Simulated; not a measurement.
# NiCl2: the cost of one run

Computed with an electronic-structure code (DFT PBE+U (U_eff = 6.2 eV on Ni 3d), scalar-relativistic, plane waves, PAW, unless a step's input says otherwise).

The COD entry's cell or inner coordinates are ideal or old and differ from later refinements, so a difference from it is no clean test against experiment.

The runs add the D3(BJ) dispersion term to the functional named.

## 1. The starting structure

The structure is trigonal, space group R-3m (No. 166). The conventional cell has a = 3.498 Å, b = 3.498 Å, c = 17.416 Å, α = 90.00°, β = 90.00°, γ = 120.00°. Ni (site symmetry -3m) is surrounded by 6 Cl at 2.43 Å. Around Cl (site symmetry 3m) lie 3 Ni at 2.43 Å.

Structure file:

```
Ni Cl
1.0
     1.74914   -1.00986   11.61072
     0.00000    2.01973   11.61072
    -1.74914   -1.00986   11.61072
Ni Cl
2 4
Direct
  0.00000 0.00000 0.00000
  0.50000 0.50000 0.50000
  0.12813 0.12813 0.12813
  0.37187 0.37187 0.37187
  0.62813 0.62813 0.62813
  0.87187 0.87187 0.87187
```

This cell comes from an earlier session at PBE+U (U_eff = 6.2 eV on Ni 3d): 20.509 Å³/atom at 0.00 GPa, on a 8×8×8 mesh. The large moments point both ways and cancel.

## 2. Field gradients and densities at the nuclei

The input, input.yaml:

```yaml
crystal:
  lattice:
    - [1.7491354551, -1.0098638255, 11.6107170608]
    - [0.0, 2.019727652, 11.6107170607]
    - [-1.7491354551, -1.0098638255, 11.6107170608]
  atoms:
    - { symbol: Ni, position: [0.0, 0.0, 0.0], spin: 1.86 }
    - { symbol: Cl, position: [0.1281348437, 0.1281348437, 0.1281348437] }
    - { symbol: Cl, position: [0.3718651565, 0.3718651565, 0.3718651565] }
    - { symbol: Ni, position: [0.5, 0.5, 0.5], spin: -1.86 }
    - { symbol: Cl, position: [0.6281348435, 0.6281348435, 0.6281348435] }
    - { symbol: Cl, position: [0.8718651563, 0.8718651563, 0.8718651563] }
basis:
  ecutwfc: 420
  ecutrho_ratio: 4
kpoints:
  mp_grid: { grid: [8, 8, 8] }
hamiltonian:
  xc: pbe
  hubbard: { sites: [{ species: Ni, l: d, u_eff: 6.2 }] }
  dispersion: d3bj
scf:
  occupations: { method: gaussian, width: 0.05 }
  lower_state_search: "off"
output:
  forces: true
  stress: true
  eigenvalues: true
  populations: true
  hubbard: { sites: [{ species: Ni, l: d }] }
  efg:
    contact_densities: true
    quadrupole_moments_barn: { Cl: -0.08112, Ni: 0.162 }
magnetization:
  spin_polarized: true
checkpoint:
  read: start.run
  write: ck
  compress: false
  write_wavefunctions: false
  write_every: 100000
```

start.run is the folder with the converged state of an earlier run on this cell.

Run with:

```bash
$ dft run input.yaml --threads 4 --pin off --max-ram 10240MiB --backend cpu --events-out ev --progress --plain --runs-dir out
```

**Question.** How long does this run take on 4 threads of Intel Xeon Platinum 8488C (Sapphire Rapids), shared host, and how much memory does it need?

About 7.7 s, with a peak of 0.96 GiB.
